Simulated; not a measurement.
**Alloy of GaAs and AlAs (24 of 48 Ga sites exchanged), 96 atoms**

How does this alloy cell relax, and what gap do PBEsol and HSE06 give?

All numbers are computed with an electronic-structure code (PAW, plane waves).

### 1 The system as built

96 atoms (24 Ga, 24 Al, 48 As); a = 11.990 Å, b = 13.844 Å, c = 13.149 Å, α = 90.00°, β = 90.00°, γ = 90.00°. All atoms were shaken off their sites by about 0.02 Å along each axis.

Steps to follow: (2) PBEsol cell relaxation at the single k point (¼, ¼, ¼), on 1 × NVIDIA GB300 Max-Q with 8 threads of Arm Neoverse-V2; (3) HSE06 single point at the Γ point alone, on 1 × NVIDIA GB300 Max-Q with 8 threads of Arm Neoverse-V2.

### 2 PBEsol relaxation of the cell and the positions

Input file in.yaml:

```yaml
crystal:
  lattice:
    - [11.989530, 0.000000, 0.000000]
    - [0.000000, 13.844318, 0.000000]
    - [0.000000, 0.000000, 13.149362]
  atoms:
    - { symbol: Ga, position: [0.998317, 0.163942, 0.002007] }
    - { symbol: Ga, position: [0.335283, 0.165445, 0.498889] }
    - { symbol: Ga, position: [0.167621, 0.417905, 0.000171] }
    - { symbol: Ga, position: [0.000017, 0.665498, 0.001293] }
    - { symbol: Ga, position: [0.166527, 0.917156, 0.000817] }
    - { symbol: Ga, position: [0.165504, 0.916257, 0.499874] }
    - { symbol: Ga, position: [0.496194, 0.915430, 0.002069] }
    - { symbol: Ga, position: [0.501157, 0.914469, 0.500886] }
    - { symbol: Ga, position: [0.834439, 0.915227, 0.000835] }
    - { symbol: Ga, position: [0.166960, 0.082880, 0.751758] }
    - { symbol: Ga, position: [0.002098, 0.332910, 0.251424] }
    - { symbol: Ga, position: [0.000172, 0.332355, 0.748510] }
    - { symbol: Ga, position: [0.497374, 0.081960, 0.252329] }
    - { symbol: Ga, position: [0.498820, 0.084808, 0.748204] }
    - { symbol: Ga, position: [0.334468, 0.333449, 0.248880] }
    - { symbol: Ga, position: [0.169273, 0.584041, 0.252714] }
    - { symbol: Ga, position: [0.166993, 0.580812, 0.752118] }
    - { symbol: Ga, position: [0.998527, 0.835213, 0.247764] }
    - { symbol: Ga, position: [0.831182, 0.084397, 0.246954] }
    - { symbol: Ga, position: [0.832565, 0.082033, 0.751017] }
    - { symbol: Ga, position: [0.499204, 0.582822, 0.245912] }
    - { symbol: Ga, position: [0.498730, 0.581137, 0.750743] }
    - { symbol: Ga, position: [0.333922, 0.832223, 0.750345] }
    - { symbol: Ga, position: [0.667848, 0.834771, 0.250777] }
    - { symbol: Al, position: [0.997533, 0.169094, 0.498562] }
    - { symbol: Al, position: [0.332462, 0.166867, 0.001734] }
    - { symbol: Al, position: [0.165756, 0.417315, 0.501248] }
    - { symbol: Al, position: [0.998896, 0.665530, 0.499578] }
    - { symbol: Al, position: [0.665265, 0.165435, 0.999644] }
    - { symbol: Al, position: [0.667910, 0.166197, 0.498160] }
    - { symbol: Al, position: [0.502520, 0.416627, 0.001834] }
    - { symbol: Al, position: [0.501953, 0.415258, 0.501686] }
    - { symbol: Al, position: [0.334205, 0.667810, 0.001130] }
    - { symbol: Al, position: [0.336356, 0.665847, 0.497490] }
    - { symbol: Al, position: [0.835569, 0.419467, 0.998789] }
    - { symbol: Al, position: [0.831412, 0.417978, 0.497831] }
    - { symbol: Al, position: [0.666257, 0.664189, 0.000694] }
    - { symbol: Al, position: [0.667093, 0.667637, 0.496199] }
    - { symbol: Al, position: [0.831998, 0.915132, 0.499122] }
    - { symbol: Al, position: [0.167561, 0.084545, 0.249653] }
    - { symbol: Al, position: [0.330650, 0.332181, 0.753251] }
    - { symbol: Al, position: [0.000916, 0.833424, 0.749459] }
    - { symbol: Al, position: [0.667957, 0.331894, 0.250273] }
    - { symbol: Al, position: [0.666207, 0.334285, 0.751026] }
    - { symbol: Al, position: [0.334375, 0.834337, 0.250770] }
    - { symbol: Al, position: [0.831828, 0.585102, 0.248384] }
    - { symbol: Al, position: [0.834520, 0.579397, 0.750745] }
    - { symbol: Al, position: [0.670558, 0.832882, 0.747267] }
    - { symbol: As, position: [0.999175, 0.164773, 0.187219] }
    - { symbol: As, position: [0.000816, 0.166766, 0.687961] }
    - { symbol: As, position: [0.335406, 0.164540, 0.188390] }
    - { symbol: As, position: [0.336024, 0.169939, 0.687102] }
    - { symbol: As, position: [0.166868, 0.419018, 0.187386] }
    - { symbol: As, position: [0.165832, 0.413088, 0.690013] }
    - { symbol: As, position: [0.998988, 0.666768, 0.188672] }
    - { symbol: As, position: [0.999053, 0.666743, 0.686855] }
    - { symbol: As, position: [0.669544, 0.164469, 0.188786] }
    - { symbol: As, position: [0.667634, 0.165671, 0.688045] }
    - { symbol: As, position: [0.499110, 0.416464, 0.186648] }
    - { symbol: As, position: [0.497732, 0.419000, 0.688983] }
    - { symbol: As, position: [0.335197, 0.664178, 0.187503] }
    - { symbol: As, position: [0.336291, 0.668610, 0.686213] }
    - { symbol: As, position: [0.165809, 0.916932, 0.187736] }
    - { symbol: As, position: [0.167642, 0.915887, 0.686001] }
    - { symbol: As, position: [0.834318, 0.416113, 0.187448] }
    - { symbol: As, position: [0.834069, 0.416810, 0.688877] }
    - { symbol: As, position: [0.666680, 0.665257, 0.184298] }
    - { symbol: As, position: [0.664934, 0.666955, 0.686987] }
    - { symbol: As, position: [0.498208, 0.915969, 0.186754] }
    - { symbol: As, position: [0.500691, 0.917301, 0.686015] }
    - { symbol: As, position: [0.835560, 0.916195, 0.185889] }
    - { symbol: As, position: [0.834040, 0.915104, 0.688258] }
    - { symbol: As, position: [0.167046, 0.084011, 0.434706] }
    - { symbol: As, position: [0.162240, 0.083039, 0.937202] }
    - { symbol: As, position: [0.999921, 0.333445, 0.438775] }
    - { symbol: As, position: [0.998115, 0.334414, 0.936566] }
    - { symbol: As, position: [0.501006, 0.081186, 0.440137] }
    - { symbol: As, position: [0.500174, 0.081992, 0.938583] }
    - { symbol: As, position: [0.333944, 0.332928, 0.434751] }
    - { symbol: As, position: [0.336340, 0.333112, 0.937864] }
    - { symbol: As, position: [0.168854, 0.584399, 0.434588] }
    - { symbol: As, position: [0.167051, 0.583866, 0.937654] }
    - { symbol: As, position: [0.001074, 0.833015, 0.438957] }
    - { symbol: As, position: [0.997010, 0.833255, 0.935365] }
    - { symbol: As, position: [0.833017, 0.082624, 0.439183] }
    - { symbol: As, position: [0.834435, 0.084306, 0.939789] }
    - { symbol: As, position: [0.663695, 0.332618, 0.436522] }
    - { symbol: As, position: [0.664606, 0.333111, 0.935419] }
    - { symbol: As, position: [0.497735, 0.581664, 0.439327] }
    - { symbol: As, position: [0.499940, 0.580311, 0.937961] }
    - { symbol: As, position: [0.334392, 0.834881, 0.436484] }
    - { symbol: As, position: [0.331597, 0.833023, 0.935920] }
    - { symbol: As, position: [0.835504, 0.586483, 0.436878] }
    - { symbol: As, position: [0.834867, 0.583793, 0.938963] }
    - { symbol: As, position: [0.665963, 0.832866, 0.438896] }
    - { symbol: As, position: [0.660902, 0.830498, 0.937926] }
  symmetry: { detect: false }
kpoints:
  mp_grid: { grid: [1, 1, 1], shift: [0.25, 0.25, 0.25] }
hamiltonian:
  xc: pbesol
scf:
  occupations: { method: fermi_dirac, width: 0.01 }
relax:
  f_tol: 0.03
  max_steps: 80
  escape_saddle: false
  adjacent_minimum: "off"
  cell: { fix: [alpha, beta, gamma] }
output:
  forces: true
  eigenvalues: true
  populations: true
```

Run with:

```bash
dft run in.yaml --threads 8 --pin off --max-ram 118750MiB --runs-dir r --events-out ev --progress --plain --backend cuda --devices 0,
```

Only the run's report was kept, not its log:

| item | value |
| --- | --- |
| plane waves | 42585 |
| k points | 1 |
| bands | 663 |
| electrons | 1104 |
| SCF iterations of the last step | 6 |
| free energy (eV) | -333486.4107 |
| E at zero smearing (eV) | -333486.4107 |
| Fermi energy (eV) | 7.799 |
| largest force (eV/Å) | 0.019 on atom 71 |
| pressure (GPa) | 0.03 |

Wall time 12 s (1 × NVIDIA GB300 Max-Q with 8 threads of Arm Neoverse-V2, shared host); peak host memory 2.6 GiB.

Recorded steps of the relaxation (solves on a freshly chosen basis count as rows, and their energies jump a little):

| accepted step | energy change (eV) | largest force component (eV/Å) | SCF cycles | pressure (GPa) |
| --- | --- | --- | --- | --- |
| 1 | 0.000 | 0.811 | 9 | 0.14 |
| 2 | -0.631 | 0.163 | 6 | 0.11 |
| 3 | -0.667 | 0.016 | 6 | 0.03 |
| 4 | -0.667 | 0.016 | 6 | 0.03 |

Largest shifts, less the median shift:

| atom | shift (Å) | dx | dy | dz |
| --- | --- | --- | --- | --- |
| As96 | 0.086 | 0.075 | 0.041 | -0.009 |
| As54 | 0.064 | 0.009 | 0.049 | -0.040 |
| Al25 | 0.062 | 0.038 | -0.042 | 0.024 |
| Ga21 | 0.060 | 0.008 | 0.006 | 0.060 |
| Ga7 | 0.059 | 0.054 | 0.011 | -0.023 |
| Al48 | 0.059 | -0.045 | 0.010 | 0.037 |
| As74 | 0.058 | 0.057 | -0.006 | 0.006 |
| As93 | 0.055 | -0.019 | -0.051 | 0.006 |

|  | before | after | change |
| --- | --- | --- | --- |
| a (Å) | 11.990 | 11.974 | -0.13 % |
| b (Å) | 13.844 | 13.849 | +0.03 % |
| c (Å) | 13.149 | 13.164 | +0.11 % |
| volume (Å³/atom) | 22.736 | 22.739 | +0.01 % |

Bond lengths by pair after relaxation (within a distance cut, which drops stretched bonds):

| pair | count | mean (Å) | spread (Å) | least | most |
| --- | --- | --- | --- | --- | --- |
| Al–As | 96 | 2.455 | 0.006 | 2.447 | 2.467 |
| As–Ga | 96 | 2.452 | 0.005 | 2.444 | 2.462 |

Top filled level 7.026 eV, lowest empty level 8.573 eV: 1.55 eV apart at the single k point (¼, ¼, ¼).

### 3 HSE06 on the final geometry

Input file in.yaml:

```yaml
crystal:
  lattice:
    - [11.973811, 0.000000, 0.000000]
    - [0.000000, 13.849014, 0.000000]
    - [0.000000, 0.000000, 13.163915]
  atoms:
    - { symbol: Ga, position: [0.000470, 0.166178, 0.000295] }
    - { symbol: Ga, position: [0.333660, 0.165661, 0.500351] }
    - { symbol: Ga, position: [0.166621, 0.416212, 0.000183] }
    - { symbol: Ga, position: [0.000716, 0.666450, 0.000535] }
    - { symbol: Ga, position: [0.166691, 0.916265, 0.000091] }
    - { symbol: Ga, position: [0.167257, 0.916341, 0.500594] }
    - { symbol: Ga, position: [0.500385, 0.916273, 0.000109] }
    - { symbol: Ga, position: [0.499820, 0.916319, 0.500385] }
    - { symbol: Ga, position: [0.834020, 0.916325, 0.000608] }
    - { symbol: Ga, position: [0.166540, 0.083219, 0.750586] }
    - { symbol: Ga, position: [0.999464, 0.332995, 0.250180] }
    - { symbol: Ga, position: [0.000006, 0.333196, 0.750819] }
    - { symbol: Ga, position: [0.499405, 0.082860, 0.251065] }
    - { symbol: Ga, position: [0.499269, 0.082677, 0.750142] }
    - { symbol: Ga, position: [0.333208, 0.333392, 0.250433] }
    - { symbol: Ga, position: [0.166371, 0.582812, 0.250088] }
    - { symbol: Ga, position: [0.166244, 0.583084, 0.750358] }
    - { symbol: Ga, position: [0.999991, 0.833454, 0.250125] }
    - { symbol: Ga, position: [0.832883, 0.083262, 0.250058] }
    - { symbol: Ga, position: [0.833305, 0.083467, 0.751147] }
    - { symbol: Ga, position: [0.499584, 0.583326, 0.250259] }
    - { symbol: Ga, position: [0.499474, 0.583666, 0.750439] }
    - { symbol: Ga, position: [0.332860, 0.833317, 0.750356] }
    - { symbol: Ga, position: [0.666138, 0.833637, 0.250140] }
    - { symbol: Al, position: [0.000452, 0.166082, 0.500181] }
    - { symbol: Al, position: [0.333726, 0.166292, 0.000240] }
    - { symbol: Al, position: [0.166729, 0.416049, 0.499481] }
    - { symbol: Al, position: [0.000724, 0.666174, 0.499683] }
    - { symbol: Al, position: [0.666789, 0.166056, 0.000148] }
    - { symbol: Al, position: [0.667459, 0.166068, 0.500318] }
    - { symbol: Al, position: [0.500019, 0.416374, 0.999908] }
    - { symbol: Al, position: [0.500169, 0.416119, 0.499826] }
    - { symbol: Al, position: [0.333797, 0.665920, 0.999834] }
    - { symbol: Al, position: [0.333763, 0.666411, 0.499726] }
    - { symbol: Al, position: [0.833769, 0.416653, 0.000165] }
    - { symbol: Al, position: [0.833619, 0.416153, 0.500020] }
    - { symbol: Al, position: [0.667369, 0.666952, 0.000078] }
    - { symbol: Al, position: [0.666792, 0.666126, 0.499763] }
    - { symbol: Al, position: [0.833647, 0.916357, 0.499571] }
    - { symbol: Al, position: [0.166665, 0.083043, 0.250439] }
    - { symbol: Al, position: [0.332773, 0.333793, 0.750231] }
    - { symbol: Al, position: [0.999717, 0.833477, 0.750095] }
    - { symbol: Al, position: [0.666393, 0.332889, 0.250398] }
    - { symbol: Al, position: [0.666216, 0.333121, 0.750366] }
    - { symbol: Al, position: [0.332843, 0.832870, 0.250110] }
    - { symbol: Al, position: [0.833018, 0.583300, 0.250278] }
    - { symbol: Al, position: [0.833513, 0.583007, 0.750036] }
    - { symbol: Al, position: [0.666544, 0.833636, 0.749873] }
    - { symbol: As, position: [0.999897, 0.166533, 0.187272] }
    - { symbol: As, position: [0.000136, 0.166655, 0.687544] }
    - { symbol: As, position: [0.333535, 0.166803, 0.187407] }
    - { symbol: As, position: [0.333233, 0.166811, 0.687308] }
    - { symbol: As, position: [0.166514, 0.416322, 0.187246] }
    - { symbol: As, position: [0.166269, 0.416697, 0.686790] }
    - { symbol: As, position: [0.000137, 0.666843, 0.187378] }
    - { symbol: As, position: [0.000251, 0.666874, 0.686847] }
    - { symbol: As, position: [0.665943, 0.166148, 0.187390] }
    - { symbol: As, position: [0.666490, 0.166150, 0.687537] }
    - { symbol: As, position: [0.500096, 0.416866, 0.187126] }
    - { symbol: As, position: [0.499806, 0.416985, 0.686964] }
    - { symbol: As, position: [0.333139, 0.666190, 0.187094] }
    - { symbol: As, position: [0.333125, 0.666586, 0.687133] }
    - { symbol: As, position: [0.166611, 0.916649, 0.186928] }
    - { symbol: As, position: [0.166732, 0.916736, 0.687449] }
    - { symbol: As, position: [0.833225, 0.416613, 0.187215] }
    - { symbol: As, position: [0.833364, 0.416086, 0.687195] }
    - { symbol: As, position: [0.666477, 0.666975, 0.187202] }
    - { symbol: As, position: [0.666613, 0.666647, 0.687028] }
    - { symbol: As, position: [0.499757, 0.916735, 0.187078] }
    - { symbol: As, position: [0.499520, 0.916367, 0.687271] }
    - { symbol: As, position: [0.833388, 0.916639, 0.187460] }
    - { symbol: As, position: [0.833487, 0.917178, 0.686835] }
    - { symbol: As, position: [0.166892, 0.082524, 0.437551] }
    - { symbol: As, position: [0.166723, 0.082687, 0.937498] }
    - { symbol: As, position: [0.999993, 0.332532, 0.437133] }
    - { symbol: As, position: [0.000122, 0.332655, 0.937566] }
    - { symbol: As, position: [0.500198, 0.082670, 0.437872] }
    - { symbol: As, position: [0.499916, 0.082523, 0.937063] }
    - { symbol: As, position: [0.333338, 0.332243, 0.437280] }
    - { symbol: As, position: [0.333144, 0.332884, 0.937251] }
    - { symbol: As, position: [0.167125, 0.582677, 0.436970] }
    - { symbol: As, position: [0.166474, 0.582665, 0.937209] }
    - { symbol: As, position: [0.000437, 0.832870, 0.437056] }
    - { symbol: As, position: [0.000205, 0.832721, 0.937356] }
    - { symbol: As, position: [0.833747, 0.082707, 0.436976] }
    - { symbol: As, position: [0.833687, 0.082759, 0.937876] }
    - { symbol: As, position: [0.666712, 0.332586, 0.437237] }
    - { symbol: As, position: [0.666818, 0.332842, 0.937301] }
    - { symbol: As, position: [0.500020, 0.582588, 0.437071] }
    - { symbol: As, position: [0.500659, 0.582991, 0.937187] }
    - { symbol: As, position: [0.333279, 0.833068, 0.437266] }
    - { symbol: As, position: [0.333181, 0.832814, 0.937308] }
    - { symbol: As, position: [0.833619, 0.582851, 0.437163] }
    - { symbol: As, position: [0.833874, 0.583311, 0.937159] }
    - { symbol: As, position: [0.666302, 0.832907, 0.437077] }
    - { symbol: As, position: [0.666906, 0.833489, 0.937040] }
kpoints:
  mp_grid: { grid: [1, 1, 1] }
hamiltonian:
  xc: hse06
scf:
  occupations: { method: fermi_dirac, width: 0.01 }
output:
  forces: true
  eigenvalues: true
  populations: true
  eigenstates: { kpoints: [[0, 0, 0]], e_range: [-6.0, 6.0], localisation: true }
```

Run with:

```bash
dft run in.yaml --threads 8 --pin off --max-ram 118750MiB --runs-dir r --events-out ev --progress --plain --backend cuda --devices 0,
```

From the report of the run (the log itself wasn't saved):

| item | value |
| --- | --- |
| plane waves | 42585 |
| k points | 1 |
| bands | 663 |
| electrons | 1104 |
| SCF iterations | 23 |
| outer exchange loops | 3 |
| free energy (eV) | -336905.4747 |
| E at zero smearing (eV) | -336905.4747 |
| Fermi energy (eV) | 7.857 |
| largest force (eV/Å) | 0.108 on atom 78 |

Wall time 1.7 min (1 × NVIDIA GB300 Max-Q with 8 threads of Arm Neoverse-V2, shared host); peak host memory 8.6 GiB.

At the Γ point alone the filled levels end at 6.921 eV and the empty ones begin at 8.793 eV, a spacing of 1.87 eV.

The states next to the gap (eigenstates.tsv), from the top filled level:

| level (eV) | spin | filling | atoms sharing it | main element | its share | largest atom |
| --- | --- | --- | --- | --- | --- | --- |
| -0.17 | both | 2.00 | 76.3 | As | 0.74 | – |
| -0.03 | both | 2.00 | 73.0 | As | 0.76 | – |
| 0.00 | both | 2.00 | 74.1 | As | 0.76 | – |
| 1.87 | both | 0.00 | 69.7 | As | 0.44 | – |
| 2.09 | both | 0.00 | 62.6 | As | 0.45 | – |
| 2.19 | both | 0.00 | 70.2 | As | 0.45 | – |
| 2.22 | both | 0.00 | 80.5 | As | 0.45 | – |
| 2.34 | both | 0.00 | 76.2 | As | 0.43 | – |

On these atoms HSE06 leaves forces up to 0.11 eV/Å (on As78), as they were relaxed at another level of theory (and may have been on other k points).

### 4 What came out

| level | time | k points | top filled to lowest empty (eV) |
| --- | --- | --- | --- |
| PBEsol, relaxation | 12 s (GPU) | (¼, ¼, ¼) | 1.55 |
| HSE06 | 1.7 min (GPU) | Γ | 1.87 |

| quantity | value |
| --- | --- |
| relaxation | 4 recorded steps, 0.67 eV gained |
| largest shift | 0.09 Å (As96) |
| relaxed cell | a = 11.974 Å, b = 13.849 Å, c = 13.164 Å, α = 90.00°, β = 90.00°, γ = 90.00° |
| mean bonds | Al–As 2.455, As–Ga 2.452 Å |

The relaxation lowers the energy by 0.67 eV; the largest shift is 0.09 Å (As96), while the volume changes by +0.0 %. The mean lengths differ by only 0.00 Å, over all coordinations together. The relaxation ran on other k points, so part of any difference from the later rows can come from the mesh. Spin–orbit coupling is left out, which matters for the band edges of the heavier elements here. With one k point the spacing samples only the states that fold onto it, so it can exceed the gap over the zone.
